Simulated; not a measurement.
# SnSeS: from a guess to a relaxed structure, part 2 of 2

Aim: relax a trial structure of SnSeS and see where it ends.

DFT PBE, scalar-relativistic, plane waves, PAW. Earlier steps stand in the parts before.

### Step 4. Another rough relaxation

The end of the coarse run is made exact in the group found at a tolerance of 0.06 Å and reduced to its primitive cell.

input.yaml reads:

```yaml
crystal:
  lattice:
    - [5.3404808849, 0.0, 0.0]
    - [-2.6702404424, 4.6249921147, 0.0]
    - [0.0, 0.0, 5.5510840504]
  atoms:
    - { symbol: Sn, position: [0.0, 0.0, 0.7523591112] }
    - { symbol: Sn, position: [0.0, 0.0, 0.2476408888] }
    - { symbol: Se, position: [0.3333333333, 0.6666666667, 0.5] }
    - { symbol: Se, position: [0.6666666667, 0.3333333333, 0.5] }
    - { symbol: S, position: [0.3333333333, 0.6666666667, 0.0] }
    - { symbol: S, position: [0.6666666667, 0.3333333333, 0.0] }
basis:
  ecutwfc: 420
kpoints:
  mp_grid: { grid: [6, 6, 4] }
hamiltonian:
  xc: pbe
scf:
  occupations: { method: gaussian, width: 0.1 }
  lower_state_search: "off"
output:
  forces: true
  stress: true
  eigenvalues: true
relax:
  adjacent_minimum: "off"
  f_tol: 0.04
  max_steps: 70
  cell: { stress_tol: 0.4 }
```

Started as:

```
dft run input.yaml --threads 1 --pin off --max-ram 2560MiB --backend cpu --events-out ev --progress --plain --runs-dir out
```

Output (excerpt; [...] marks lines left out):

```text
Warning: RAYON_NUM_THREADS=1 ignored (pool sized by the plan → 1); use --threads N
[...]
Pseudopotentials: kind: paw
Pseudopotential: Sn, paw, valence charge 14, recommended cutoff 420 eV (normal), Sn.paw
Pseudopotential: Se, paw, valence charge 16, recommended cutoff 420 eV (normal), Se.paw
Pseudopotential: S, paw, valence charge 6, recommended cutoff 420 eV (normal), S.paw
Functional definition: PBE
[...]
Crystal: 6 atoms, lattice volume = 137.110 Å³
Basis set: ecut = 420 eV, 2629 PW (Γ), exchange–correlation on 72×72×80 points (8 copies of the dense FFT grid, shifted against one another)
Bands: 44, of which v1, the nominal top of the filled ones, is band 36 counted from 1 (35 counted from 0)
Symmetry: 24 space group operations
Space group: P6/mmm (ITA 191), of the structure as read, at distance tolerance 5.2e-5 Å
k-points: 21 of 144
[...]
--- Stress (GPa, compression-positive) ---
       -0.254299      -0.000000       0.000000
       -0.000000      -0.254299       0.000000
        0.000000       0.000000      -0.308077
  P = ⅓ Tr σ = -0.2722 GPa (-2.722 kbar)
--- Band table (eV; the first three rows and the last of 21) ---
[...]
--- Relaxed structure (1 steps of the walk, 1 accepted, 1 SCFs on fresh bases) ---
  F+E_penalty+E_count = -24788.56201717 eV   max|allowed force component| = 3.085e-2 eV/Å   (the final SCF, on the basis selected at the relaxed cell)
  cell:  # Å, volume = 137.1100 Å³
    - [5.340480884871941, -2.8867480184882394e-11, 0.0]
    - [-2.6702404424109707, 4.624992114738733, 0.0]
    - [0.0, 0.0, 5.5510840504]
  atoms:
    - { symbol: Sn, position: [0.0, 0.0, 0.7523591112] }
    - { symbol: Sn, position: [0.0, 0.0, 0.2476408888] }
    - { symbol: Se, position: [0.3333333333333333, 0.6666666666666666, 0.5] }
    - { symbol: Se, position: [0.6666666666666667, 0.3333333333333333, 0.5] }
    - { symbol: S, position: [0.3333333333333333, 0.6666666666666666, 0.0] }
    - { symbol: S, position: [0.6666666666666667, 0.3333333333333333, 0.0] }
```

It took 7.8 s on 1 thread of Intel Xeon 6975P-C (Granite Rapids), shared host; peak memory 0.47 GiB.

Step by step:

```csv
step,E - E(step 1) (eV/cell),largest force component (eV/Å),pressure (GPa),volume (Å³)
1,0.0000,0.0309,-0.27,137.11
2,0.0000,0.0308,-0.27,137.11
```

Step 1 is the start. Step 2 repeats the geometry before it on a plane-wave basis chosen anew for that cell, so its energy need not be comparable with the rows above.

|  | before | after | change |
| --- | --- | --- | --- |
| a (Å) | 5.340 | 5.340 | 0.0 % |
| b (Å) | 5.340 | 5.340 | 0.0 % |
| c (Å) | 5.551 | 5.551 | 0.0 % |
| volume (Å³/atom) | 22.85 | 22.85 | 0.0 % |
| shortest distance (Å) | 2.749 | 2.749 | 0.0 % |
| space group (0.01 Å) | P6/mmm | P6/mmm | same |

The run keeps the 24 symmetry operations of the start, so it could not have lowered the symmetry.

### Step 5. Full relaxation

The end of the coarse run is made exact in the group found at a tolerance of 0.06 Å and reduced to its primitive cell.

input.yaml: that of step 4 with these lines changed.

```diff
@@ -15,3 +15,3 @@
 kpoints:
-  mp_grid: { grid: [6, 6, 4] }
+  mp_grid: { grid: [12, 12, 8] }
 hamiltonian:
@@ -20,3 +20,2 @@
   occupations: { method: gaussian, width: 0.1 }
-  lower_state_search: "off"
 output:
@@ -27,4 +26,4 @@
   adjacent_minimum: "off"
-  f_tol: 0.04
-  max_steps: 70
-  cell: { stress_tol: 0.4 }
+  f_tol: 0.01
+  max_steps: 80
+  cell: { stress_tol: 0.05 }
```

Started as:

```
dft run input.yaml --threads 1 --pin off --max-ram 2560MiB --backend cpu --events-out ev --progress --plain --runs-dir out
```

Output:

```text
Warning: RAYON_NUM_THREADS=1 ignored (pool sized by the plan → 1); use --threads N
[... 10 set-up lines as earlier in the session ...]
Crystal: 6 atoms, lattice volume = 137.110 Å³
Basis set: ecut = 420 eV, 2629 PW (Γ), exchange–correlation on 72×72×80 points (8 copies of the dense FFT grid, shifted against one another)
Bands: 44, of which v1, the nominal top of the filled ones, is band 36 counted from 1 (35 counted from 0)
[... 2 set-up lines as earlier in the session ...]
k-points: 95 of 1152
[... 10 set-up lines as earlier in the session ...]
SCF iter   1: F=—  HF=-24788.555921 eV  |F-HF|=—  |Δ(HF+E_count)|=         —  Δρ=1.82e-3  dr2=8.42e-3  ethr=1.77e-3  ⟨swp⟩=8.4  Hψ=18097  notcnv=0  defer=5
preconditioner: auto → Kerker (q_TF=auto, 2.451 Å⁻¹)  [metal: Δε(μ)=0.022 eV  Ē_g=14.344 eV  σ=0.100 eV  W_gap=0.12  n_scr=28 (ndim 8)  ℏωp=22.9 eV  f_vac=0.000  D(μ)=3.16/eV (n_scr^D=20)]
SCF iter   2: F=—  HF=-24788.554866 eV  |F-HF|=—  |Δ(HF+E_count)|=   1.06e-3  Δρ=1.15e-3  dr2=4.00e-3  ethr=1.17e-5  ⟨swp⟩=2.2  Hψ=6836  notcnv=0  defer=9
SCF iter   3: F=—  HF=-24788.554656 eV  |F-HF|=—  |Δ(HF+E_count)|=   2.10e-4  Δρ=3.27e-4  dr2=3.52e-4  ethr=5.56e-6  ⟨swp⟩=2.7  Hψ=7224  notcnv=0  defer=9
SCF iter   4: F=—  HF=-24788.554496 eV  |F-HF|=—  |Δ(HF+E_count)|=   1.59e-4  Δρ=1.72e-4  dr2=3.71e-5  ethr=4.88e-7  ⟨swp⟩=2.0  Hψ=7489  notcnv=0  defer=9
SCF iter   5: F=—  HF=-24788.554603 eV  |F-HF|=—  |Δ(HF+E_count)|=   1.07e-4  Δρ=6.13e-5  dr2=7.80e-6  ethr=5.16e-8  ⟨swp⟩=2.0  Hψ=5146  notcnv=0  defer=9
SCF iter   6: F=—  HF=-24788.554603 eV  |F-HF|=—  |Δ(HF+E_count)|=   2.10e-7  Δρ=2.18e-5  dr2=6.19e-7  ethr=1.08e-8  ⟨swp⟩=2.3  Hψ=7657  notcnv=0  defer=9
SCF iter   7: F=-24788.554603 eV  HF=-24788.554603 eV  |F-HF|=3.04e-8  |Δ(HF+E_count)|=   1.17e-7  Δρ=4.17e-6  dr2=1.69e-8  ethr=1.39e-10  ⟨swp⟩=9.8  Hψ=20106  notcnv=0
SCF 1 converged in 7 iterations: F = -24788.554603 eV  dr2 = 1.69e-8
relax step   1: F+E_penalty+E_count = -24788.55460288 eV  Δ(F+E_penalty+E_count) = +0.000e0 eV  max|allowed force component| = 5.688e-3 eV/Å  Δτ_max = 0.0000 Å  P = -0.229 GPa  Ω = 137.110 Å³  (7 SCF iters, dr2 threshold 1.00e-7 eV, accepted)
Crystal: 6 atoms, lattice volume = 134.075 Å³
Basis set: ecut = 420 eV, 2581 PW (Γ), exchange–correlation on 72×72×80 points (8 copies of the dense FFT grid, shifted against one another)
[... 2 set-up lines as earlier in the session ...]
iter 1 solved again at ethr=9.38e-6 eV; its pass at ethr=3.10e-3 eV (dr2=6.75e-3 eV) is discarded
SCF iter   1: F=—  HF=-24788.582367 eV  |F-HF|=—  |Δ(HF+E_count)|=         —  Δρ=1.87e-3  dr2=6.77e-3  ethr=9.38e-6  ⟨swp⟩=2.0  Hψ=23684  notcnv=0
preconditioner: auto → Kerker (q_TF=auto, 2.460 Å⁻¹)  [metal: Δε(μ)=0.004 eV  Ē_g=14.370 eV  σ=0.100 eV  W_gap=0.02  n_scr=28 (ndim 8)  ℏωp=23.1 eV  f_vac=0.000  D(μ)=3.41/eV (n_scr^D=20)]
SCF iter   2: F=—  HF=-24788.581304 eV  |F-HF|=—  |Δ(HF+E_count)|=   1.06e-3  Δρ=1.13e-3  dr2=2.70e-3  ethr=9.38e-6  ⟨swp⟩=1.0  Hψ=4180  notcnv=0
SCF iter   3: F=—  HF=-24788.580658 eV  |F-HF|=—  |Δ(HF+E_count)|=   6.45e-4  Δρ=1.86e-4  dr2=9.58e-5  ethr=3.75e-6  ⟨swp⟩=2.2  Hψ=5289  notcnv=0
SCF iter   4: F=—  HF=-24788.580703 eV  |F-HF|=—  |Δ(HF+E_count)|=   4.46e-5  Δρ=6.04e-5  dr2=8.17e-6  ethr=1.33e-7  ⟨swp⟩=2.3  Hψ=6729  notcnv=0
SCF iter   5: F=—  HF=-24788.580702 eV  |F-HF|=—  |Δ(HF+E_count)|=   1.27e-6  Δρ=1.80e-5  dr2=1.04e-6  ethr=1.14e-8  ⟨swp⟩=2.0  Hψ=7606  notcnv=0
SCF iter   6: F=-24788.580701 eV  HF=-24788.580701 eV  |F-HF|=2.07e-8  |Δ(HF+E_count)|=   6.70e-7  Δρ=1.04e-5  dr2=1.83e-7  ethr=8.33e-10  ⟨swp⟩=6.4  Hψ=18032  notcnv=0
SCF 2 converged in 6 iterations: F = -24788.580701 eV  dr2 = 1.83e-7
relax step   2: F+E_penalty+E_count = -24788.58070105 eV  Δ(F+E_penalty+E_count) = -2.610e-2 eV  max|allowed force component| = 7.470e-2 eV/Å  Δτ_max = 0.0022 Å  P = +0.653 GPa  Ω = 134.075 Å³  energy of the carried Pulay correction = +2.990e-4 eV  (6 SCF iters, dr2 threshold 6.00e-7 eV, accepted)
Crystal: 6 atoms, lattice volume = 135.954 Å³
Basis set: ecut = 420 eV, 2641 PW (Γ), exchange–correlation on 72×72×80 points (8 copies of the dense FFT grid, shifted against one another)
iter 1 solved again at ethr=3.49e-6 eV; its pass at ethr=3.10e-3 eV (dr2=2.51e-3 eV) is discarded
SCF iter   1: F=—  HF=-24788.583627 eV  |F-HF|=—  |Δ(HF+E_count)|=         —  Δρ=6.80e-4  dr2=2.31e-3  ethr=3.49e-6  ⟨swp⟩=2.0  Hψ=21521  notcnv=0
preconditioner: auto → Kerker (q_TF=auto, 2.454 Å⁻¹)  [metal: Δε(μ)=0.004 eV  Ē_g=14.302 eV  σ=0.100 eV  W_gap=0.02  n_scr=28 (ndim 8)  ℏωp=23.0 eV  f_vac=0.000  D(μ)=3.41/eV (n_scr^D=20)]
SCF iter   2: F=—  HF=-24788.583301 eV  |F-HF|=—  |Δ(HF+E_count)|=   3.26e-4  Δρ=4.31e-4  dr2=1.03e-3  ethr=3.21e-6  ⟨swp⟩=1.0  Hψ=4180  notcnv=0
SCF iter   3: F=—  HF=-24788.583052 eV  |F-HF|=—  |Δ(HF+E_count)|=   2.48e-4  Δρ=8.98e-5  dr2=2.32e-5  ethr=1.43e-6  ⟨swp⟩=2.0  Hψ=4831  notcnv=0
SCF iter   4: F=—  HF=-24788.583121 eV  |F-HF|=—  |Δ(HF+E_count)|=   6.86e-5  Δρ=4.36e-5  dr2=3.30e-6  ethr=3.23e-8  ⟨swp⟩=2.2  Hψ=7480  notcnv=0
iter 5 did not close the SCF: its close was put off for the readings that it lacked (scf_convergence_deferred on its scf_iter line)
SCF iter   5: F=-24788.583120 eV  HF=-24788.583120 eV  |F-HF|=2.82e-7  |Δ(HF+E_count)|=   3.96e-7  Δρ=1.23e-5  dr2=3.14e-7  ethr=4.58e-9  ⟨swp⟩=2.0  Hψ=7616  notcnv=0
SCF iter   6: F=-24788.583120 eV  HF=-24788.583120 eV  |F-HF|=9.42e-9  |Δ(HF+E_count)|=   7.06e-8  Δρ=5.86e-6  dr2=3.91e-8  ethr=4.36e-10  ⟨swp⟩=3.0  Hψ=16425  notcnv=0
SCF 3 converged in 6 iterations: F = -24788.583120 eV  dr2 = 3.91e-8
relax step   3: F+E_penalty+E_count = -24788.58312033 eV  Δ(F+E_penalty+E_count) = -2.419e-3 eV  max|allowed force component| = 8.829e-2 eV/Å  Δτ_max = 0.0072 Å  P = -0.169 GPa  Ω = 135.954 Å³  energy of the carried Pulay correction = +3.807e-5 eV  (6 SCF iters, dr2 threshold 6.00e-7 eV, accepted)
Crystal: 6 atoms, lattice volume = 135.601 Å³
iter 1 solved again at ethr=2.95e-7 eV; its pass at ethr=3.10e-3 eV (dr2=2.13e-4 eV) is discarded
SCF iter   1: F=—  HF=-24788.583739 eV  |F-HF|=—  |Δ(HF+E_count)|=         —  Δρ=2.40e-4  dr2=1.99e-4  ethr=2.95e-7  ⟨swp⟩=2.1  Hψ=18913  notcnv=0
preconditioner: auto → Kerker (q_TF=auto, 2.455 Å⁻¹)  [metal: Δε(μ)=0.001 eV  Ē_g=14.319 eV  σ=0.100 eV  W_gap=0.01  n_scr=28 (ndim 8)  ℏωp=23.0 eV  f_vac=0.000  D(μ)=3.39/eV (n_scr^D=20)]
SCF iter   2: F=—  HF=-24788.583778 eV  |F-HF|=—  |Δ(HF+E_count)|=   3.81e-5  Δρ=1.32e-4  dr2=7.17e-5  ethr=2.77e-7  ⟨swp⟩=1.1  Hψ=4189  notcnv=0
SCF iter   3: F=—  HF=-24788.583764 eV  |F-HF|=—  |Δ(HF+E_count)|=   1.32e-5  Δρ=2.66e-5  dr2=2.86e-6  ethr=9.95e-8  ⟨swp⟩=2.1  Hψ=6128  notcnv=0
iter 4 did not close the SCF: its close was put off for the readings that it lacked (scf_convergence_deferred on its scf_iter line)
SCF iter   4: F=-24788.583764 eV  HF=-24788.583764 eV  |F-HF|=1.18e-7  |Δ(HF+E_count)|=   4.44e-7  Δρ=9.85e-6  dr2=2.44e-7  ethr=3.98e-9  ⟨swp⟩=1.9  Hψ=4674  notcnv=0
iter 5 did not close the SCF: its close was put off for the readings that it lacked (scf_convergence_deferred on its scf_iter line)
SCF iter   5: F=-24788.583764 eV  HF=-24788.583764 eV  |F-HF|=2.84e-8  |Δ(HF+E_count)|=   1.83e-8  Δρ=3.05e-6  dr2=1.65e-8  ethr=3.38e-10  ⟨swp⟩=2.1  Hψ=7514  notcnv=0
SCF iter   6: F=-24788.583764 eV  HF=-24788.583764 eV  |F-HF|=6.62e-10  |Δ(HF+E_count)|=   1.24e-8  Δρ=1.76e-6  dr2=4.43e-9  ethr=2.29e-11  ⟨swp⟩=2.1  Hψ=14075  notcnv=0
SCF 4 converged in 6 iterations: F = -24788.583764 eV  dr2 = 4.43e-9
relax step   4: F+E_penalty+E_count = -24788.58376393 eV  Δ(F+E_penalty+E_count) = -6.436e-4 eV  max|allowed force component| = 5.563e-3 eV/Å  Δτ_max = 0.0044 Å  P = -0.014 GPa  Ω = 135.601 Å³  energy of the carried Pulay correction = +8.978e-5 eV  (6 SCF iters, dr2 threshold 4.87e-7 eV, accepted)
[... 1 set-up line as earlier in the session ...]
iter 1 solved again at ethr=6.36e-8 eV; its pass at ethr=3.10e-3 eV (dr2=4.58e-5 eV) is discarded
SCF iter   1: F=—  HF=-24788.582905 eV  |F-HF|=—  |Δ(HF+E_count)|=         —  Δρ=2.60e-4  dr2=2.00e-6  ethr=6.36e-8  ⟨swp⟩=3.2  Hψ=28865  notcnv=0
preconditioner: auto → Kerker (q_TF=auto, 2.455 Å⁻¹)  [metal: Δε(μ)=0.002 eV  Ē_g=14.317 eV  σ=0.100 eV  W_gap=0.01  n_scr=28 (ndim 8)  ℏωp=23.0 eV  f_vac=0.000  D(μ)=3.39/eV (n_scr^D=20)]
SCF iter   2: F=—  HF=-24788.583497 eV  |F-HF|=—  |Δ(HF+E_count)|=   5.92e-4  Δρ=1.32e-4  dr2=5.16e-7  ethr=2.77e-9  ⟨swp⟩=1.2  Hψ=4233  notcnv=0
SCF iter   3: F=—  HF=-24788.583679 eV  |F-HF|=—  |Δ(HF+E_count)|=   1.83e-4  Δρ=1.75e-6  dr2=1.36e-9  ethr=7.16e-10  ⟨swp⟩=1.0  Hψ=4180  notcnv=0
SCF iter   4: F=—  HF=-24788.583679 eV  |F-HF|=—  |Δ(HF+E_count)|=   1.82e-8  Δρ=5.60e-7  dr2=2.00e-10  ethr=1.89e-12  ⟨swp⟩=2.5  Hψ=7902  notcnv=0
SCF iter   5: F=—  HF=-24788.583679 eV  |F-HF|=—  |Δ(HF+E_count)|=  2.00e-10  Δρ=2.74e-7  dr2=6.60e-11  ethr=1.00e-12  ⟨swp⟩=1.0  Hψ=4180  notcnv=0
iter 6 did not close the SCF: its close was put off for the readings that it lacked (scf_convergence_deferred on its scf_iter line)
SCF iter   6: F=-24788.583679 eV  HF=-24788.583679 eV  |F-HF|=3.64e-12  |Δ(HF+E_count)|=  8.73e-11  Δρ=4.81e-8  dr2=3.53e-12  ethr=1.00e-12  ⟨swp⟩=1.0  Hψ=4180  notcnv=0
iter 7 did not close the SCF: its close was put off for the readings that it lacked (scf_convergence_deferred on its scf_iter line)
SCF iter   7: F=-24788.583679 eV  HF=-24788.583679 eV  |F-HF|=0.00e0  |Δ(HF+E_count)|=  3.64e-12  Δρ=9.30e-9  dr2=1.77e-13  ethr=1.00e-12  ⟨swp⟩=1.0  Hψ=4180  notcnv=0
iter 8 did not close the SCF: its close was put off for the readings that it lacked (scf_convergence_deferred on its scf_iter line)
SCF iter   8: F=-24788.583679 eV  HF=-24788.583679 eV  |F-HF|=0.00e0  |Δ(HF+E_count)|=    0.00e0  Δρ=2.57e-9  dr2=2.28e-14  ethr=1.00e-12  ⟨swp⟩=1.0  Hψ=4180  notcnv=0
iter 9 did not close the SCF: its close was put off for the readings that it lacked (scf_convergence_deferred on its scf_iter line)
SCF iter   9: F=-24788.583679 eV  HF=-24788.583679 eV  |F-HF|=3.64e-12  |Δ(HF+E_count)|=  3.64e-12  Δρ=7.09e-10  dr2=8.64e-16  ethr=1.00e-12  ⟨swp⟩=1.0  Hψ=4180  notcnv=0
SCF iter  10: F=-24788.583679 eV  HF=-24788.583679 eV  |F-HF|=3.64e-12  |Δ(HF+E_count)|=    0.00e0  Δρ=2.24e-10  dr2=6.52e-17  ethr=1.00e-12  ⟨swp⟩=1.3  Hψ=9041  notcnv=0
SCF 5 converged in 10 iterations: F = -24788.583679 eV  dr2 = 6.52e-17
relax step   5: F+E_penalty+E_count = -24788.58367949 eV  Δ(F+E_penalty+E_count) = +8.444e-5 eV  max|allowed force component| = 5.480e-3 eV/Å  Δτ_max = 0.0000 Å  P = -0.016 GPa  Ω = 135.601 Å³  stress off target by 4.82e-2 GPa  SCF on the basis re-selected at this cell (its energy is not comparable with the rows above)  (10 SCF iters)
basis re-selected at this cell: Δ(F+E_penalty+E_count) = +8.444e-5 eV, ΔP = -0.001 GPa vs the last step (what re-selecting the basis moved, of the pressure what is left beyond the Pulay correction that the steps carried, after the strain that the cell walked since its last selection, with what the two solves' SCF thresholds leave and, on support functions, any second-order correction that the steps lacked; it is no measure of the basis error at this ecutwfc). This SCF's stress stands 4.82e-2 GPa from its target on what of the cell is left free (relax.cell.stress_tol is 5.00e-2 GPa) and its largest allowed force component is 5.48e-3 eV/Å (relax.f_tol is 1.00e-2 eV/Å): within both
SCF converged after 10 iterations
Free energy (F): -24788.583679 eV
Harris-Foulkes:  -24788.583679 eV  (|F-HF|=3.64e-12)
Internal energy: -24788.566744 eV  (E = F + TS)
E sigma→0 (E₀):  -24788.575212 eV
Entropy (-TS):   -0.016935 eV (-2.823 meV/atom)
Fermi energy:    9.427188 eV
--- Per-component energies (eV) ---
  E_band       = -905.161225
  E_kinetic    = 811.217340
  E_local      = -6900.455290  (includes V_loc(G=0)·N_el)
  E_nonlocal   = -1196.458021
  E_hartree    = 3607.290423
  E_xc         = -1165.172821
  E_vxc        = -559.162601  (∫ρ·V_xc dr)
  E_paw        = -13290.419914  (= ΣΔE_a)
  E_vpaw       = -274.882306  (= ΣTr[D̂ρ^β])
  E_aug_tail   = -0.001193  (compensation charges beyond the density's cutoff)
  E_ewald      = -6654.567268
  E_smearing   = -0.016935  (= −TS)
  E_closure    = 0.000000  (closes the sum)
  Σ components = -24788.583679   (vs F -24788.583679, Δ=0.00e0)
--- Forces (eV/Å), atoms counted from 1 ---
  atom   1  Sn    -0.00000000    -0.00000000     0.00548014
  atom   2  Sn     0.00000000     0.00000000    -0.00548014
  atom   3  Se     0.00000000     0.00000000    -0.00000000
  atom   4  Se    -0.00000000    -0.00000000     0.00000000
  atom   5  S      0.00000000     0.00000000    -0.00000000
  atom   6  S     -0.00000000    -0.00000000     0.00000000
  max |Σ_I F_I| component: 5.96e-17 eV/Å
--- Stress (GPa, compression-positive) ---
        0.000861      -0.000000      -0.000000
       -0.000000       0.000861       0.000000
       -0.000000       0.000000      -0.048239
  P = ⅓ Tr σ = -0.0155 GPa (-0.155 kbar)
--- Band table (eV; the first three rows and the last of 95) ---
  k-point 0: bands = ["-38.7827", "-38.7786", "-38.7640", "-38.7640", "-38.7622", "-38.7622", "-38.7050", "-38.7050", "-38.7011", "-38.7011", "-12.8190", "-12.5589", "-12.5589", "-12.4665", "-12.4665", "-12.4365", "-12.4365", "-12.3138", "-12.3138", "-12.1517", "-5.2727", "-2.9359", "-2.8682", "-0.9166", "1.6083", "2.6532", "4.9502", "4.9502", "5.5769", "5.8765", "5.8765", "6.8117", "6.8669", "6.8669", "7.1684", "9.1194", "9.1194", "11.1946", "11.5111", "11.5111", "12.4490", "12.8718", "12.8718", "14.2111"]
  k-point 1: bands = ["-38.7827", "-38.7786", "-38.7640", "-38.7640", "-38.7623", "-38.7623", "-38.7050", "-38.7050", "-38.7011", "-38.7011", "-12.7944", "-12.5499", "-12.5499", "-12.4654", "-12.4654", "-12.4377", "-12.4377", "-12.3233", "-12.3233", "-12.1773", "-5.2208", "-3.0036", "-2.8861", "-1.0276", "1.6724", "2.8274", "4.9993", "4.9993", "5.8083", "5.9439", "5.9490", "5.9490", "6.7655", "6.7655", "8.3022", "8.8290", "8.8290", "10.6707", "11.7820", "11.7820", "12.0432", "12.9195", "12.9195", "14.4443"]
  k-point 2: bands = ["-38.7827", "-38.7786", "-38.7640", "-38.7640", "-38.7623", "-38.7623", "-38.7050", "-38.7050", "-38.7011", "-38.7011", "-12.7243", "-12.5243", "-12.5243", "-12.4622", "-12.4622", "-12.4409", "-12.4409", "-12.3501", "-12.3501", "-12.2500", "-5.0724", "-3.3355", "-2.7415", "-1.3099", "1.8638", "3.1213", "5.1415", "5.1415", "5.4039", "6.1642", "6.1642", "6.4507", "6.5035", "6.5035", "8.2262", "8.2262", "9.4257", "9.8485", "11.0506", "12.2661", "12.2661", "13.0686", "13.0686", "15.1018"]
  k-point 94: bands = ["-38.7807", "-38.7807", "-38.7642", "-38.7631", "-38.7631", "-38.7621", "-38.7069", "-38.7029", "-38.7029", "-38.6991", "-12.5223", "-12.4537", "-12.4529", "-12.4529", "-12.4511", "-12.4511", "-12.4499", "-12.4499", "-12.4266", "-12.4266", "-3.6299", "-3.6299", "-2.9064", "-2.9064", "1.0851", "1.2336", "6.5653", "6.5653", "6.6547", "6.6547", "6.6709", "6.9058", "7.4777", "7.4777", "7.6490", "7.6490", "9.8087", "10.3211", "11.8422", "12.1087", "12.4691", "12.4691", "12.7112", "12.7112"]
--- Relaxed structure (4 steps of the walk, 4 accepted, 1 SCFs on fresh bases) ---
  F+E_penalty+E_count = -24788.58367949 eV   max|allowed force component| = 5.480e-3 eV/Å   (the final SCF, on the basis selected at the relaxed cell)
  cell:  # Å, volume = 135.6006 Å³
    - [5.265499416334589, -2.8462172854241133e-11, 1.7735228876091004e-30]
    - [-2.632749708142646, 4.56005625817212, -2.8399514706328484e-19]
    - [6.910996067091749e-34, -3.408613230345056e-19, 5.647443666555971]
  atoms:
    - { symbol: Sn, position: [-9.943941275774116e-21, -1.9887882551734265e-20, 0.7532546053655836] }
    - { symbol: Sn, position: [9.943941275774781e-21, 1.9887882551734148e-20, 0.24674539463441633] }
    - { symbol: Se, position: [0.33333333333333337, 0.6666666666666667, 0.5] }
    - { symbol: Se, position: [0.6666666666666667, 0.3333333333333333, 0.5] }
    - { symbol: S, position: [0.33333333333333337, 0.6666666666666667, 5.208362487479033e-20] }
    - { symbol: S, position: [0.6666666666666667, 0.3333333333333333, 5.2083624874791236e-20] }
```

Wall time 78 s (1 thread of Intel Xeon 6975P-C (Granite Rapids), shared host); peak memory 0.7 GiB.

Relaxation path:

```
step  E - E(step 1) (eV/cell)  largest force component (eV/Å)  pressure (GPa)  volume (Å³)
   1                   0.0000                          0.0057           -0.23       137.11
   2                  -0.0261                          0.0747            0.65       134.07
   3                  -0.0285                          0.0883           -0.17       135.95
   4                  -0.0292                          0.0056           -0.01       135.60
   5                  -0.0291                          0.0055           -0.02       135.60
```

Step 1 is the start. Step 5 repeats the geometry before it on a plane-wave basis chosen anew for that cell, so its energy need not be comparable with the rows above.

|  | before | after | change |
| --- | --- | --- | --- |
| a (Å) | 5.340 | 5.265 | -1.4 % |
| b (Å) | 5.340 | 5.265 | -1.4 % |
| c (Å) | 5.551 | 5.647 | +1.7 % |
| volume (Å³/atom) | 22.85 | 22.60 | -1.1 % |
| shortest distance (Å) | 2.749 | 2.787 | +1.4 % |
| space group (0.01 Å) | P6/mmm | P6/mmm | same |

Forces and stress were held to the start's 24 operations: a distortion of lower symmetry was not tested.

### Step 6. Outcome

This closing draws on all 2 parts. Changes of volume or cell count from the first structure of part 1.

```
                              quantity                                                                       value
symmetry at the end (tolerance 0.05 Å)                                                space group P6/mmm (No. 191)
                     conventional cell  a = 5.265 Å, b = 5.265 Å, c = 5.647 Å, α = 90.00°, β = 90.00°, γ = 120.00°
                                volume                                                               22.60 Å³/atom
     energy over the elements, grey Sn                                                               +0.35 eV/atom
                       gap on the mesh                                                                none (metal)
```

In words: The space group P6/mmm (No. 191) is kept, and the volume per atom shrinks by 26.8 % from the first guess. The formation energy is positive, so the separate elements lie lower. No finished test with a distortion of lower symmetry is shown, so the end may be a saddle point.
